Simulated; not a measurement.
# Zn3B2: one candidate structure, part 3 of 4

Aim: relax Zn3B2 from this start, tetradymite type (R-3m, No. 166), and see where it ends.

DFT PBE, scalar-relativistic, plane waves, PAW. Earlier steps stand in the parts before.

**4. Relaxing cell and atoms**

Input file input.yaml:

```yaml
crystal:
  lattice:
    - [1.5845074984, 0.9148158307, 7.3673759558]
    - [-1.5845074984, 0.9148158307, 7.3673759558]
    - [0.0, -1.8296316615, 7.3673759558]
  atoms:
    - { symbol: Zn, position: [0.0, 0.0, 0.0] }
    - { symbol: Zn, position: [0.2146213882, 0.2146213882, 0.2146213882] }
    - { symbol: Zn, position: [0.7853786118, 0.7853786118, 0.7853786118] }
    - { symbol: B, position: [0.3939025423, 0.3939025423, 0.3939025423] }
    - { symbol: B, position: [0.6060974577, 0.6060974577, 0.6060974577] }
basis:
  ecutwfc: 420
kpoints:
  mp_grid: { grid: [12, 12, 12] }
hamiltonian:
  xc: pbe
scf:
  occupations: { method: gaussian, width: 0.1 }
output:
  forces: true
  stress: true
  eigenvalues: true
relax:
  adjacent_minimum: "off"
  f_tol: 0.01
  max_steps: 80
  cell: { stress_tol: 0.05 }
```

Run with:

```sh
> dft run input.yaml --threads 1 --pin off --max-ram 2560MiB --backend cpu --events-out ev --progress --plain --runs-dir out
```

Standard output:

```text
Warning: RAYON_NUM_THREADS=1 ignored (pool sized by the plan → 1); use --threads N
basis.fft_grid_basis auto: the FFT boxes are laid along the combinations [[1, 0, -1], [0, 1, -1], [0, 0, 1]] of the cell's own vectors, 3.169, 3.169 and 7.591 Å long. The dense box has 24×24×54 points. Along the cell's own vectors, as sized, it would have 54×54×54, 5.06 times as many. Of the 12 symmetry operations that the crystal satisfies within crystal.symmetry.tolerance (time reversal apart; of a slab, those that keep its plane) the dense box along the cell's own vectors carries 12, and the one as laid loses 8 of those. basis.fft_grid_basis: typed keeps the cell's own vectors: state it where this run's energies or levels are differenced outside the engine with another run's, or held beside a run that keeps those vectors.
Engine: dft, aarch64-unknown-linux-gnu
Pseudopotentials: kind: paw
Pseudopotential: Zn, paw, valence charge 12, recommended cutoff 420 eV (normal), Zn.paw
Pseudopotential: B, paw, valence charge 3, recommended cutoff 420 eV (normal), B.paw
Functional definition: PBE
  parameter kappa = 0.804
  parameter beta = 0.06672455060314922
  exchange = pbe_x(kappa = kappa, mu = beta*pi^2/3)
  correlation = pbe_c(beta = beta)
Crystal: 5 atoms, lattice volume = 64.076 Å³
Basis set: ecut = 420 eV, 1255 PW (Γ), FFT grids on a1−a3, a2−a3, a3, exchange–correlation on 48×48×108 points (8 copies of the dense FFT grid, shifted against one another)
Bands: 26, of which v1, the nominal top of the filled ones, is band 21 counted from 1 (20 counted from 0)
Symmetry: 12 space group operations
Space group: R-3m (ITA 166), of the structure as read, at distance tolerance 4.0e-5 Å
k-points: 189 of 1728
Non-local potential: Zn, projectors of the file, l = 0: 2, l = 1: 2, l = 2: 3, l = 3: 1
Non-local potential: B, projectors of the file, l = 0: 2, l = 1: 2, l = 2: 1
PAW form: soft (Blöchl's): semilocal exchange-correlation on the pseudo side does not see the compensation charge
PAW one-centre angular grid: Zn, 590 points (default); XC on 64 Gauss nodes
PAW one-centre angular grid: B, 110 points (default); XC on 64 Gauss nodes
Initial density: superposition of atomic densities (neutral atoms: chi_scale 0, normalization atom), corrected by the library's trained network
Initial wavefunctions: pseudopotential atomic-orbital guess
Functional: x = pbe(κ = 0.804, μ = 0.2195149727645171), c = pbe(β = 0.06672455060314922)
SCF iter   1: F=—  HF=-10264.346946 eV  |F-HF|=—  |Δ(HF+E_count)|=         —  Δρ=2.05e-3  dr2=3.68e-3  ethr=1.77e-3  ⟨swp⟩=5.8  Hψ=20486  notcnv=0
preconditioner: auto → Kerker (q_TF=auto, 2.543 Å⁻¹)  [metal: Δε(μ)=0.002 eV  Ē_g=9.375 eV  σ=0.100 eV  W_gap=0.01  n_scr=16 (ndim 8)  ℏωp=30.1 eV  f_vac=0.000  D(μ)=2.59/eV (n_scr^D=30)]
SCF iter   2: F=—  HF=-10264.347487 eV  |F-HF|=—  |Δ(HF+E_count)|=   5.42e-4  Δρ=1.16e-3  dr2=1.09e-3  ethr=8.77e-6  ⟨swp⟩=2.2  Hψ=9773  notcnv=0
SCF iter   3: F=—  HF=-10264.347465 eV  |F-HF|=—  |Δ(HF+E_count)|=   2.28e-5  Δρ=8.70e-4  dr2=5.48e-4  ethr=2.60e-6  ⟨swp⟩=2.0  Hψ=8709  notcnv=0
SCF iter   4: F=—  HF=-10264.347293 eV  |F-HF|=—  |Δ(HF+E_count)|=   1.71e-4  Δρ=1.80e-4  dr2=2.95e-5  ethr=1.31e-6  ⟨swp⟩=2.0  Hψ=8295  notcnv=0
SCF iter   5: F=—  HF=-10264.347298 eV  |F-HF|=—  |Δ(HF+E_count)|=   5.09e-6  Δρ=1.31e-4  dr2=6.49e-6  ethr=7.03e-8  ⟨swp⟩=2.0  Hψ=8508  notcnv=0
SCF iter   6: F=—  HF=-10264.347296 eV  |F-HF|=—  |Δ(HF+E_count)|=   2.63e-6  Δρ=3.31e-5  dr2=6.31e-7  ethr=1.54e-8  ⟨swp⟩=2.0  Hψ=8522  notcnv=0
SCF iter   7: F=—  HF=-10264.347296 eV  |F-HF|=—  |Δ(HF+E_count)|=   8.88e-8  Δρ=1.66e-5  dr2=1.18e-7  ethr=1.50e-9  ⟨swp⟩=2.0  Hψ=8530  notcnv=0
SCF iter   8: F=-10264.347296 eV  HF=-10264.347296 eV  |F-HF|=1.61e-8  |Δ(HF+E_count)|=   1.19e-8  Δρ=5.29e-6  dr2=2.13e-8  ethr=2.38e-10  ⟨swp⟩=5.9  Hψ=19159  notcnv=0
SCF 1 converged in 8 iterations: F = -10264.347296 eV  dr2 = 2.13e-8
relax step   1: F+E_penalty+E_count = -10264.34729564 eV  Δ(F+E_penalty+E_count) = +0.000e0 eV  max|allowed force component| = 1.678e-1 eV/Å  Δτ_max = 0.0000 Å  P = +0.102 GPa  Ω = 64.076 Å³  (8 SCF iters, dr2 threshold 1.00e-7 eV, accepted)
Crystal: 5 atoms, lattice volume = 63.881 Å³
Basis set: ecut = 420 eV, 1231 PW (Γ), FFT grids on a1−a3, a2−a3, a3, exchange–correlation on 48×48×108 points (8 copies of the dense FFT grid, shifted against one another)
Initial density: handed on by an earlier stage of this run
Initial wavefunctions: those handed on with the density
iter 1 solved again at ethr=1.38e-5 eV; its pass at ethr=3.10e-3 eV (dr2=5.79e-3 eV) is discarded
SCF iter   1: F=—  HF=-10264.371416 eV  |F-HF|=—  |Δ(HF+E_count)|=         —  Δρ=2.29e-3  dr2=5.84e-3  ethr=1.38e-5  ⟨swp⟩=1.9  Hψ=25884  notcnv=0
preconditioner: auto → Kerker (q_TF=auto, 2.544 Å⁻¹)  [metal: Δε(μ)=0.006 eV  Ē_g=9.387 eV  σ=0.100 eV  W_gap=0.04  n_scr=18 (ndim 8)  ℏωp=30.1 eV  f_vac=0.000  D(μ)=2.22/eV (n_scr^D=16)]
SCF iter   2: F=—  HF=-10264.370981 eV  |F-HF|=—  |Δ(HF+E_count)|=   4.35e-4  Δρ=1.27e-3  dr2=2.73e-3  ethr=1.38e-5  ⟨swp⟩=1.0  Hψ=4914  notcnv=0
SCF iter   3: F=—  HF=-10264.371036 eV  |F-HF|=—  |Δ(HF+E_count)|=   5.48e-5  Δρ=1.39e-3  dr2=6.43e-4  ethr=6.50e-6  ⟨swp⟩=2.0  Hψ=8497  notcnv=0
SCF iter   4: F=—  HF=-10264.370632 eV  |F-HF|=—  |Δ(HF+E_count)|=   4.04e-4  Δρ=1.91e-4  dr2=5.40e-5  ethr=1.53e-6  ⟨swp⟩=2.0  Hψ=8440  notcnv=0
SCF iter   5: F=—  HF=-10264.370627 eV  |F-HF|=—  |Δ(HF+E_count)|=   4.80e-6  Δρ=1.46e-4  dr2=1.05e-5  ethr=1.29e-7  ⟨swp⟩=2.0  Hψ=8487  notcnv=0
SCF iter   6: F=—  HF=-10264.370623 eV  |F-HF|=—  |Δ(HF+E_count)|=   3.47e-6  Δρ=5.50e-5  dr2=1.15e-6  ethr=2.51e-8  ⟨swp⟩=2.0  Hψ=8450  notcnv=0
SCF iter   7: F=-10264.370623 eV  HF=-10264.370623 eV  |F-HF|=1.25e-7  |Δ(HF+E_count)|=   3.67e-7  Δρ=2.98e-5  dr2=3.49e-7  ethr=1.19e-9  ⟨swp⟩=6.4  Hψ=24083  notcnv=0
SCF 2 converged in 7 iterations: F = -10264.370623 eV  dr2 = 3.49e-7
relax step   2: F+E_penalty+E_count = -10264.37062291 eV  Δ(F+E_penalty+E_count) = -2.333e-2 eV  max|allowed force component| = 1.708e-1 eV/Å  Δτ_max = 0.0155 Å  P = +0.059 GPa  Ω = 63.881 Å³  energy of the carried Pulay correction = +1.636e-4 eV  (7 SCF iters, dr2 threshold 5.00e-7 eV, accepted)
Crystal: 5 atoms, lattice volume = 63.301 Å³
Basis set: ecut = 420 eV, 1225 PW (Γ), FFT grids on a1−a3, a2−a3, a3, exchange–correlation on 48×48×108 points (8 copies of the dense FFT grid, shifted against one another)
iter 1 solved again at ethr=5.48e-5 eV; its pass at ethr=3.10e-3 eV (dr2=2.30e-2 eV) is discarded
SCF iter   1: F=—  HF=-10264.444712 eV  |F-HF|=—  |Δ(HF+E_count)|=         —  Δρ=5.90e-3  dr2=2.29e-2  ethr=5.48e-5  ⟨swp⟩=1.8  Hψ=31040  notcnv=0
preconditioner: auto → Kerker (q_TF=auto, 2.548 Å⁻¹)  [metal: Δε(μ)=0.008 eV  Ē_g=9.445 eV  σ=0.100 eV  W_gap=0.05  n_scr=18 (ndim 8)  ℏωp=30.2 eV  f_vac=0.000  D(μ)=2.15/eV (n_scr^D=18)]
SCF iter   2: F=—  HF=-10264.442711 eV  |F-HF|=—  |Δ(HF+E_count)|=   2.00e-3  Δρ=2.84e-3  dr2=1.15e-2  ethr=5.46e-5  ⟨swp⟩=2.1  Hψ=7802  notcnv=0
SCF iter   3: F=—  HF=-10264.442191 eV  |F-HF|=—  |Δ(HF+E_count)|=   5.20e-4  Δρ=2.38e-3  dr2=2.58e-3  ethr=2.73e-5  ⟨swp⟩=2.3  Hψ=8326  notcnv=0
SCF iter   4: F=—  HF=-10264.441206 eV  |F-HF|=—  |Δ(HF+E_count)|=   9.85e-4  Δρ=5.87e-4  dr2=4.27e-4  ethr=6.14e-6  ⟨swp⟩=2.0  Hψ=8747  notcnv=0
SCF iter   5: F=—  HF=-10264.441147 eV  |F-HF|=—  |Δ(HF+E_count)|=   5.96e-5  Δρ=1.27e-4  dr2=2.05e-5  ethr=1.02e-6  ⟨swp⟩=1.8  Hψ=5831  notcnv=0  defer=1
SCF iter   6: F=—  HF=-10264.441149 eV  |F-HF|=—  |Δ(HF+E_count)|=   2.32e-6  Δρ=1.31e-4  dr2=6.04e-6  ethr=4.88e-8  ⟨swp⟩=2.0  Hψ=8695  notcnv=0  defer=1
SCF iter   7: F=—  HF=-10264.441146 eV  |F-HF|=—  |Δ(HF+E_count)|=   2.66e-6  Δρ=4.41e-5  dr2=8.33e-7  ethr=1.44e-8  ⟨swp⟩=2.0  Hψ=8537  notcnv=0  defer=1
SCF iter   8: F=-10264.441146 eV  HF=-10264.441146 eV  |F-HF|=5.73e-9  |Δ(HF+E_count)|=   4.35e-8  Δρ=1.07e-5  dr2=8.52e-8  ethr=1.19e-9  ⟨swp⟩=7.6  Hψ=26247  notcnv=0
SCF 3 converged in 8 iterations: F = -10264.441146 eV  dr2 = 8.52e-8
relax step   3: F+E_penalty+E_count = -10264.44114643 eV  Δ(F+E_penalty+E_count) = -7.052e-2 eV  max|allowed force component| = 1.174e-1 eV/Å  Δτ_max = 0.0527 Å  P = -0.264 GPa  Ω = 63.301 Å³  energy of the carried Pulay correction = +6.540e-4 eV  (8 SCF iters, dr2 threshold 5.00e-7 eV, accepted)
[... from here on, the SCF cycles and remarks between the steps are left out ...]
relax step   4: F+E_penalty+E_count = -10264.53531974 eV  Δ(F+E_penalty+E_count) = -9.417e-2 eV  max|allowed force component| = 2.082e-1 eV/Å  Δτ_max = 0.0117 Å  P = -0.178 GPa  Ω = 62.091 Å³  energy of the carried Pulay correction = +1.692e-3 eV  (8 SCF iters, dr2 threshold 5.00e-7 eV, accepted)
relax step   5: F+E_penalty+E_count = -10264.66969820 eV  Δ(F+E_penalty+E_count) = -1.344e-1 eV  max|allowed force component| = 1.448e-1 eV/Å  Δτ_max = 0.0355 Å  P = -0.085 GPa  Ω = 60.308 Å³  energy of the carried Pulay correction = +3.257e-3 eV  (8 SCF iters, dr2 threshold 5.00e-7 eV, accepted)
relax step   6: F+E_penalty+E_count = -10264.74455600 eV  Δ(F+E_penalty+E_count) = -7.486e-2 eV  max|allowed force component| = 1.414e-1 eV/Å  Δτ_max = 0.0358 Å  P = +0.382 GPa  Ω = 58.241 Å³  energy of the carried Pulay correction = +5.130e-3 eV  (8 SCF iters, dr2 threshold 5.00e-7 eV, accepted)
relax step   7: F+E_penalty+E_count = -10264.74145331 eV  Δ(F+E_penalty+E_count) = +3.103e-3 eV  max|allowed force component| = 1.515e-1 eV/Å  Δτ_max = 0.0199 Å  P = -0.744 GPa  Ω = 58.946 Å³  energy of the carried Pulay correction = +4.484e-3 eV  (6 SCF iters, dr2 threshold 5.00e-7 eV, rejected (line search))
relax step   8: F+E_penalty+E_count = -10264.74684983 eV  Δ(F+E_penalty+E_count) = -2.294e-3 eV  max|allowed force component| = 5.972e-3 eV/Å  Δτ_max = 0.0108 Å  P = -0.245 GPa  Ω = 58.665 Å³  energy of the carried Pulay correction = +4.741e-3 eV  (10 SCF iters, accepted)
relax step   9: F+E_penalty+E_count = -10264.74708192 eV  Δ(F+E_penalty+E_count) = -2.321e-4 eV  max|allowed force component| = 1.303e-2 eV/Å  Δτ_max = 0.0006 Å  P = +0.209 GPa  Ω = 58.439 Å³  energy of the carried Pulay correction = +4.948e-3 eV  (6 SCF iters, dr2 threshold 1.61e-7 eV, accepted)
relax step  10: F+E_penalty+E_count = -10264.74707554 eV  Δ(F+E_penalty+E_count) = +6.383e-6 eV  max|allowed force component| = 8.313e-4 eV/Å  Δτ_max = 0.0007 Å  P = -0.005 GPa  Ω = 58.527 Å³  energy of the carried Pulay correction = +4.867e-3 eV  (6 SCF iters, dr2 threshold 2.07e-7 eV, accepted)
relax step  11: F+E_penalty+E_count = -10264.78005362 eV  Δ(F+E_penalty+E_count) = -3.298e-2 eV  max|allowed force component| = 3.203e-3 eV/Å  Δτ_max = 0.0000 Å  P = +0.707 GPa  Ω = 58.527 Å³  stress off target by 2.21e0 GPa  SCF on the basis re-selected at this cell (its energy is not comparable with the rows above)  (8 SCF iters)
relax step  12: F+E_penalty+E_count = -10264.78408624 eV  Δ(F+E_penalty+E_count) = -4.033e-3 eV  max|allowed force component| = 2.402e-3 eV/Å  Δτ_max = 0.0015 Å  P = +0.127 GPa  Ω = 58.679 Å³  energy of the carried Pulay correction = -1.259e-4 eV  (6 SCF iters, dr2 threshold 5.00e-7 eV, accepted)
relax step  13: F+E_penalty+E_count = -10264.78432356 eV  Δ(F+E_penalty+E_count) = -2.373e-4 eV  max|allowed force component| = 9.746e-4 eV/Å  Δτ_max = 0.0008 Å  P = -0.008 GPa  Ω = 58.707 Å³  energy of the carried Pulay correction = -1.447e-4 eV  (6 SCF iters, dr2 threshold 5.00e-7 eV, accepted)
Basis set: ecut = 420 eV, 1145 PW (Γ), FFT grids on a1−a3, a2−a3, a3, exchange–correlation on 40×40×128 points (8 copies of the dense FFT grid, shifted against one another)
iter 1 solved again at ethr=3.14e-8 eV; its pass at ethr=3.10e-3 eV (dr2=1.32e-5 eV) is discarded
SCF iter   1: F=—  HF=-10264.784428 eV  |F-HF|=—  |Δ(HF+E_count)|=         —  Δρ=2.06e-4  dr2=5.55e-7  ethr=3.14e-8  ⟨swp⟩=3.0  Hψ=34644  notcnv=0
preconditioner: auto → none  [metal: Δε(μ)=0.021 eV  Ē_g=9.910 eV  σ=0.100 eV  W_gap=0.12  n_scr=6 (ndim 8)  ℏωp=31.4 eV  f_vac=0.000  D(μ)=1.13/eV (n_scr^D=4)]
SCF iter   2: F=—  HF=-10264.784491 eV  |F-HF|=—  |Δ(HF+E_count)|=   6.30e-5  Δρ=1.03e-4  dr2=1.49e-7  ethr=1.32e-9  ⟨swp⟩=1.0  Hψ=4914  notcnv=0
SCF iter   3: F=—  HF=-10264.784510 eV  |F-HF|=—  |Δ(HF+E_count)|=   1.87e-5  Δρ=8.91e-6  dr2=2.00e-7  ethr=3.55e-10  ⟨swp⟩=2.1  Hψ=7829  notcnv=0
SCF iter   4: F=—  HF=-10264.784510 eV  |F-HF|=—  |Δ(HF+E_count)|=   1.55e-8  Δρ=2.39e-6  dr2=9.72e-9  ethr=3.55e-10  ⟨swp⟩=2.7  Hψ=7604  notcnv=0
SCF iter   5: F=—  HF=-10264.784510 eV  |F-HF|=—  |Δ(HF+E_count)|=   3.47e-9  Δρ=7.89e-7  dr2=1.14e-10  ethr=2.31e-11  ⟨swp⟩=1.8  Hψ=5176  notcnv=0
SCF iter   6: F=-10264.784510 eV  HF=-10264.784510 eV  |F-HF|=3.64e-12  |Δ(HF+E_count)|=  8.26e-10  Δρ=1.10e-7  dr2=3.15e-12  ethr=1.00e-12  ⟨swp⟩=4.2  Hψ=17542  notcnv=0
SCF 14 converged in 6 iterations: F = -10264.784510 eV  dr2 = 3.15e-12
relax step  14: F+E_penalty+E_count = -10264.78451020 eV  Δ(F+E_penalty+E_count) = -1.866e-4 eV  max|allowed force component| = 9.495e-4 eV/Å  Δτ_max = 0.0000 Å  P = -0.008 GPa  Ω = 58.707 Å³  stress off target by 2.59e-2 GPa  SCF on the basis re-selected at this cell (its energy is not comparable with the rows above)  (6 SCF iters)
basis re-selected at this cell: Δ(F+E_penalty+E_count) = -1.866e-4 eV, ΔP = -0.000 GPa vs the last step (what re-selecting the basis moved, of the pressure what is left beyond the Pulay correction that the steps carried, after the strain that the cell walked since its last selection, with what the two solves' SCF thresholds leave and, on support functions, any second-order correction that the steps lacked; it is no measure of the basis error at this ecutwfc). The dense FFT grid was sized anew with the basis: this SCF ran on 20×20×64 points, the steps before it on 20×20×60, so part of this shift can come from that change (see relax.cell in the input reference). This SCF's stress stands 2.59e-2 GPa from its target on what of the cell is left free (relax.cell.stress_tol is 5.00e-2 GPa) and its largest allowed force component is 9.49e-4 eV/Å (relax.f_tol is 1.00e-2 eV/Å): within both
SCF converged after 6 iterations
Free energy (F): -10264.784510 eV
Harris-Foulkes:  -10264.784510 eV  (|F-HF|=3.64e-12)
Internal energy: -10264.778871 eV  (E = F + TS)
E sigma→0 (E₀):  -10264.781691 eV
Entropy (-TS):   -0.005639 eV (-1.128 meV/atom)
Fermi energy:    10.970355 eV
--- Per-component energies (eV) ---
  E_band       = 179.966596
  E_kinetic    = 477.429402
  E_local      = -4891.701452  (includes V_loc(G=0)·N_el)
  E_nonlocal   = 1855.425422
  E_hartree    = 2072.374682
  E_xc         = -475.433745
  E_vxc        = -231.806663  (∫ρ·V_xc dr)
  E_paw        = -5627.835790  (= ΣΔE_a)
  E_vpaw       = -1174.128485  (= ΣTr[D̂ρ^β])
  E_aug_tail   = -0.001045  (compensation charges beyond the density's cutoff)
  E_ewald      = -3675.036347
  E_smearing   = -0.005639  (= −TS)
  E_closure    = -0.000000  (closes the sum)
  Σ components = -10264.784510   (vs F -10264.784510, Δ=0.00e0)
--- Forces (eV/Å), atoms counted from 1 ---
  atom   1  Zn    -0.00000000     0.00000000     0.00000000
  atom   2  Zn     0.00000000     0.00000000    -0.00029232
  atom   3  Zn     0.00000000    -0.00000000     0.00029232
  atom   4  B      0.00000000     0.00000000    -0.00094946
  atom   5  B     -0.00000000    -0.00000000     0.00094946
  max |Σ_I F_I| component: 4.05e-18 eV/Å
--- Stress (GPa, compression-positive) ---
       -0.025240       0.000000      -0.000000
        0.000000      -0.025240      -0.000000
       -0.000000      -0.000000       0.025864
  P = ⅓ Tr σ = -0.0082 GPa (-0.082 kbar)
--- Band table (eV; the first three rows and the last of 189) ---
  k-point 0: bands = ["-1.1909", "0.1429", "1.3485", "2.7424", "3.0930", "3.3735", "3.3735", "3.3744", "3.3744", "3.5006", "3.5214", "3.5214", "3.7272", "3.7272", "3.8723", "3.8723", "3.9082", "3.9082", "6.5684", "6.5985", "14.9852", "16.7209", "16.7209", "16.8742", "16.8742", "16.8984"]
  k-point 1: bands = ["-1.0225", "0.2755", "1.5381", "2.7881", "3.1313", "3.3510", "3.3562", "3.4076", "3.4150", "3.4614", "3.4915", "3.5617", "3.6948", "3.7127", "3.8443", "3.8700", "3.8748", "3.9030", "6.6358", "6.9685", "15.0841", "16.0576", "16.3020", "16.4499", "16.6942", "17.0336"]
  k-point 2: bands = ["-0.5254", "0.6562", "2.0725", "2.9008", "3.1854", "3.2828", "3.3219", "3.3689", "3.4379", "3.4881", "3.5289", "3.6011", "3.6697", "3.6911", "3.8328", "3.8618", "3.8713", "3.8905", "7.0823", "7.7200", "14.3495", "14.8201", "15.4059", "15.8277", "16.2117", "17.3871"]
  k-point 188: bands = ["-0.9782", "-0.4431", "2.1348", "2.7959", "2.9979", "3.3718", "3.3718", "3.3779", "3.3779", "3.5190", "3.5190", "3.7270", "3.7270", "3.8080", "3.8737", "3.8737", "3.9079", "3.9079", "4.3482", "8.8564", "12.8943", "16.7127", "16.7127", "16.8829", "16.8829", "19.3528"]
--- Relaxed structure (12 steps of the walk, 11 accepted, 2 SCFs on fresh bases) ---
  F+E_penalty+E_count = -10264.78451020 eV   max|allowed force component| = 9.495e-4 eV/Å   (the final SCF, on the basis selected at the relaxed cell)
  cell:  # Å, volume = 58.7067 Å³
    - [1.3796345686421874, 0.7965323895687392, 8.90366479194531]
    - [-1.3796345686421874, 0.7965323895687392, 8.90366479194531]
    - [-3.474240106782902e-33, -1.5930647791979022, 8.903664791939905]
  atoms:
    - { symbol: Zn, position: [-1.2508820672953528e-19, -1.2508820672953511e-19, -1.250882067292752e-19] }
    - { symbol: Zn, position: [0.2088841613817392, 0.2088841613817392, 0.20888416138173924] }
    - { symbol: Zn, position: [0.7911158386182608, 0.7911158386182608, 0.791115838618261] }
    - { symbol: B, position: [0.39684670270881905, 0.39684670270881905, 0.3968467027088191] }
    - { symbol: B, position: [0.6031532972911811, 0.6031532972911811, 0.6031532972911812] }
```

Wall time 5 min (1 thread of Arm Neoverse V1, shared host); peak memory 0.53 GiB.

Step by step:

```csv
step,energy from step 1 (eV/cell),largest force component (eV/Å),pressure (GPa),volume (Å³)
1,0.0000,0.1678,0.10,64.08
2,-0.0233,0.1708,0.06,63.88
3,-0.0938,0.1174,-0.26,63.30
4,-0.1880,0.2082,-0.18,62.09
5,-0.3224,0.1448,-0.09,60.31
6,-0.3973,0.1414,0.38,58.24
7,-0.3942,0.1515,-0.74,58.95
8,-0.3996,0.0060,-0.24,58.66
9,-0.3998,0.0130,0.21,58.44
10,-0.3998,0.0008,0.00,58.53
11,-0.4328,0.0032,0.71,58.53
12,-0.4368,0.0024,0.13,58.68
13,-0.4370,0.0010,-0.01,58.71
14,-0.4372,0.0009,-0.01,58.71
```

Step 1 is the start. Steps 11, 14 each repeat the geometry before them on a plane-wave basis chosen anew, so the energy can jump there without any move. Step 7 was tried and not accepted.

Lengths and angles in the start's conventional setting:

|  | before | after | change |
| --- | --- | --- | --- |
| a (Å) | 3.169 | 2.759 | -12.9 % |
| b (Å) | 3.169 | 2.759 | -12.9 % |
| c (Å) | 22.102 | 26.711 | +20.9 % |
| volume (Å³/atom) | 12.82 | 11.74 | -8.4 % |
| shortest distance (Å) | 2.236 | 2.278 | +1.9 % |
| space group (0.01 Å) | R-3m | R-3m | same |

The run keeps the 12 symmetry operations of the start, so it could not have lowered the symmetry.

**5. Changing settings: occupations.method fermi_dirac, occupations.width 0.2**

Input file input.yaml:

```yaml
crystal:
  lattice:
    - [1.3796345686, 0.7965323896, 8.9036647919]
    - [-1.3796345686, 0.7965323896, 8.9036647919]
    - [0.0, -1.5930647792, 8.9036647919]
  atoms:
    - { symbol: Zn, position: [0.0, 0.0, 0.0] }
    - { symbol: Zn, position: [0.2088841614, 0.2088841614, 0.2088841614] }
    - { symbol: Zn, position: [0.7911158386, 0.7911158386, 0.7911158386] }
    - { symbol: B, position: [0.3968467027, 0.3968467027, 0.3968467027] }
    - { symbol: B, position: [0.6031532973, 0.6031532973, 0.6031532973] }
basis:
  ecutwfc: 420
kpoints:
  mp_grid: { grid: [12, 12, 12] }
hamiltonian:
  xc: pbe
scf:
  occupations: { method: fermi_dirac, width: 0.2 }
output:
  forces: true
  eigenvalues: true
  stress: true
```

Run with:

```sh
> dft run input.yaml --threads 1 --pin off --max-ram 2560MiB --backend cpu --events-out ev --progress --plain --runs-dir out
```

Standard output, shortened:

```text
Warning: RAYON_NUM_THREADS=1 ignored (pool sized by the plan → 1); use --threads N
[...]
band count auto-derived: 27 (N_el = 42.0; filled up to band 21; 26 by the electrons, moments and atoms)
[...]
[... 4 set-up lines as earlier in the session ...]
[...]
  atom   2  Zn    -0.00000000    -0.00000000    -0.02085458
  atom   3  Zn     0.00000000     0.00000000     0.02085458
  atom   4  B     -0.00000000     0.00000000    -0.06430510
  atom   5  B      0.00000000    -0.00000000     0.06430510
[...]
--- Stress (GPa, compression-positive) ---
        0.512060       0.000000       0.000000
        0.000000       0.512060      -0.000000
        0.000000       0.000000      -0.186501
  P = ⅓ Tr σ = 0.2792 GPa (2.792 kbar)
--- Band table (eV; the first three rows and the last of 189) ---
[... band rows left out ...]
[...]
```

Wall time 17 s (1 thread of Arm Neoverse V1, shared host); peak memory 0.48 GiB.

| run | ending | energy change | pressure (GPa) | gap (eV) | force (eV/Å) | cycles | time |
| --- | --- | --- | --- | --- | --- | --- | --- |
| step 4 | converged | 0 | 0.0 | 0.00 | 0.00 | - | 5 min |
| variant | converged | +0.6 meV/atom (σ→0) | 0.3 | 0.00 | 0.06 | 8 | 17 s |

Changing the smearing moves the energy by +0.6 meV/atom (σ→0 values), and the largest force goes from 0.00 to 0.06 eV/Å.

(Continued in part 4 of 4.)
